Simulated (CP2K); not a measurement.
# GFN2-xTB run of CH3BClF (SMILES FCBCl)

Aim: the energy change on altering one bond length of CH3BClF at GFN2-xTB, from 2 runs. 

Program for the calculation: CP2K 2026.2.

3 further runs of the same task are left out: 3 set aside as unsound or not needed.

### 1 The molecule

The species is CH3BClF (7 atoms), meant as a singlet with charge 0. SMILES: `FCBCl`. The shape is that of a GFN2-xTB optimisation. This is one conformer, not always the lowest.

Bond lengths: F1–C2 1.381 Å, C2–B3 1.590 Å, B3–Cl4 1.677 Å, C2–H5 1.099 Å, C2–H6 1.098 Å, B3–H7 1.173 Å. Angles: F1–C2–B3 115.3°, C2–B3–Cl4 121.8°, F1–C2–H5 106.0°, F1–C2–H6 106.0°, B3–C2–H5 111.2°, B3–C2–H6 111.3°, C2–B3–H7 118.0°, Cl4–B3–H7 120.2°, H5–C2–H6 106.6°.

### 2 A single-point energy at GFN2-xTB

File molecule.xyz:

```xyz
7

F     -1.399820     1.007520     0.124540
C     -0.067450     0.655790     0.214790
B      0.276930    -0.828690    -0.239470
Cl    -0.906530    -1.879650    -0.793250
H      0.481150     1.393300    -0.387630
H      0.220570     0.829080     1.259860
H      1.395160    -1.177350    -0.178840
```

File job.inp:

```
&GLOBAL
   PROJECT_NAME job
   RUN_TYPE ENERGY
   PRINT_LEVEL MEDIUM
&END

&FORCE_EVAL
   METHOD Quickstep
   &DFT
      CHARGE 0
      MULTIPLICITY 1
      &QS
         METHOD XTB
         EPS_DEFAULT 1.0E-10
         &XTB
            GFN_TYPE TBLITE
            &TBLITE
               METHOD GFN2
            &END
            CHECK_ATOMIC_CHARGES F
         &END
      &END
      ! isolated system
      &POISSON
         PERIODIC NONE
         POISSON_SOLVER ANALYTIC
      &END
      &SCF
         SCF_GUESS ATOMIC
         EPS_SCF 1.0E-06
         MAX_SCF 150
         ADDED_MOS 8
         &DIAGONALIZATION
            ALGORITHM STANDARD
         &END
         &MIXING
            METHOD DIRECT_P_MIXING
            ALPHA 0.4
         &END
      &END
      &PRINT
         &MOMENTS
            PERIODIC F
            REFERENCE COM
            MAX_MOMENT 1
         &END
         &MO ON
            ENERGIES T
            OCCUPATION_NUMBERS T
            NDIGITS 6
            &EACH
               QS_SCF 0
            &END
            ADD_LAST NUMERIC
         &END
         &HIRSHFELD OFF
         &END
      &END
   &END
   ! atoms, cell and kinds
   &SUBSYS
      &CELL
         ABC [angstrom] 12.8 13.3 12.1
         PERIODIC NONE
      &END
      &TOPOLOGY
         COORD_FILE_NAME molecule.xyz
         COORD_FILE_FORMAT XYZ
         &CENTER_COORDINATES
         &END
      &END
   &END
&END
```

Started as:

```
$ OMP_NUM_THREADS=1 cp2k.psmp -i job.inp > job.out 2>&1
```

Log:

```text
CP2K| version string:                                       CP2K version 2026.2
[...]
 GLOBAL| Method name                                                        CP2K
[...]
 GLOBAL| Run type                                                         ENERGY
[...]
                             - Atoms:                                          7
[...]
                             - Spherical basis functions:                     24
[...]
 Number of electrons:                                                         24
[...]
  *** SCF run converged in    18 steps ***
[...]
  Fermi energy:                                                -0.30689382412505
[...]
 TB_DIPOLE| Moment [Debye]          2.58604315      -0.00530868       0.41040342
 TB_DIPOLE| Derivative [a.u.]       0.00000000       0.00000000       0.00000000
[...]
 ENERGY| Total FORCE_EVAL ( QS ) energy [hartree]            -14.203992982818448
[...]
```

It took 0.44 s on 1 thread of Arm Neoverse N1, shared host; peak memory 0.14 GiB.

### 3 The distorted shape

File molecule.xyz:

```xyz
7

F     -1.606455     1.898239     0.397105
C     -0.274085     1.546509     0.487355
B      0.276930    -0.828690    -0.239470
Cl    -0.906530    -1.879650    -0.793250
H      0.274515     2.284019    -0.115065
H      0.013935     1.719799     1.532425
H      1.395160    -1.177350    -0.178840
```

File gas.inp:

```
&GLOBAL
  PROJECT_NAME gas
  RUN_TYPE ENERGY
  PRINT_LEVEL MEDIUM
&END GLOBAL

&FORCE_EVAL
  METHOD QUICKSTEP
  &DFT
    CHARGE 0
    MULTIPLICITY 1
    &QS
      METHOD XTB
      EPS_DEFAULT 1.0E-10
      &XTB
        GFN_TYPE TBLITE
        &TBLITE
          METHOD GFN2
        &END TBLITE
        CHECK_ATOMIC_CHARGES F
      &END XTB
    &END QS
    &POISSON
      PERIODIC NONE
      POISSON_SOLVER ANALYTIC
    &END POISSON
    &SCF
      SCF_GUESS ATOMIC
      EPS_SCF 1.0E-06
      MAX_SCF 150
      ADDED_MOS 8
      &DIAGONALIZATION
        ALGORITHM STANDARD
      &END DIAGONALIZATION
      &MIXING
        METHOD DIRECT_P_MIXING
        ALPHA 0.4
      &END MIXING
    &END SCF
    &PRINT
      &MOMENTS
        PERIODIC F
        REFERENCE COM
        MAX_MOMENT 1
      &END MOMENTS
      &MO ON
        ENERGIES T
        OCCUPATION_NUMBERS T
        NDIGITS 6
        &EACH
          QS_SCF 0
        &END EACH
        ADD_LAST NUMERIC
      &END MO
      &HIRSHFELD OFF
      &END HIRSHFELD
    &END PRINT
  &END DFT
  &SUBSYS
    &CELL
      ABC [angstrom] 13 14.2 12.3
      PERIODIC NONE
    &END CELL
    &TOPOLOGY
      COORD_FILE_NAME molecule.xyz
      COORD_FILE_FORMAT XYZ
      &CENTER_COORDINATES
      &END CENTER_COORDINATES
    &END TOPOLOGY
  &END SUBSYS
&END FORCE_EVAL
```

Started as:

```
$ OMP_NUM_THREADS=1 cp2k.psmp -i gas.inp > gas.out 2>&1
```

Log:

```text
CP2K| version string:                                       CP2K version 2026.2
[...]
 GLOBAL| Method name                                                        CP2K
[...]
 GLOBAL| Run type                                                         ENERGY
[...]
                             - Atoms:                                          7
[...]
                             - Spherical basis functions:                     24
[...]
 Number of electrons:                                                         24
[...]
  *** SCF run converged in    25 steps ***
[...]
  Fermi energy:                                                -0.32198247467563
[...]
 TB_DIPOLE| Moment [Debye]          2.44150854      -1.40967749      -0.09375512
 TB_DIPOLE| Derivative [a.u.]       0.00000000       0.00000000       0.00000000
[...]
 ENERGY| Total FORCE_EVAL ( QS ) energy [hartree]            -14.097914615779345
[...]
```

Wall time 0.46 s (1 thread of Arm Neoverse N1, shared host); peak memory 0.14 GiB.

### 4 What came out

At GFN2-xTB:

| quantity | value |
| --- | --- |
| first shape: total energy | -14.20399 Eh |
| first shape: dipole moment (from atomic charges alone) | 2.62 D |
| first shape: HOMO energy | -11.34 eV |
| first shape: LUMO energy | -7.46 eV |
| first shape: HOMO–LUMO gap | 3.89 eV |
| distorted shape: total energy | -14.09791 Eh |
| distorted shape: dipole moment (from atomic charges alone) | 2.82 D |
| distorted shape: HOMO energy | -10.37 eV |
| distorted shape: LUMO energy | -7.87 eV |
| distorted shape: HOMO–LUMO gap | 2.50 eV |
| energy change with the C2–B3 bond stretched from 1.590 to 2.544 Å | 2.887 eV |

In words: With the C2–B3 bond stretched from 1.590 to 2.544 Å the energy rises by 2.89 eV (67 kcal/mol). The dipole (first shape) comes from point charges on the atoms alone, without atomic dipoles, so it is partial. The dipole (distorted shape) comes from point charges on the atoms alone, without atomic dipoles, so it is partial.
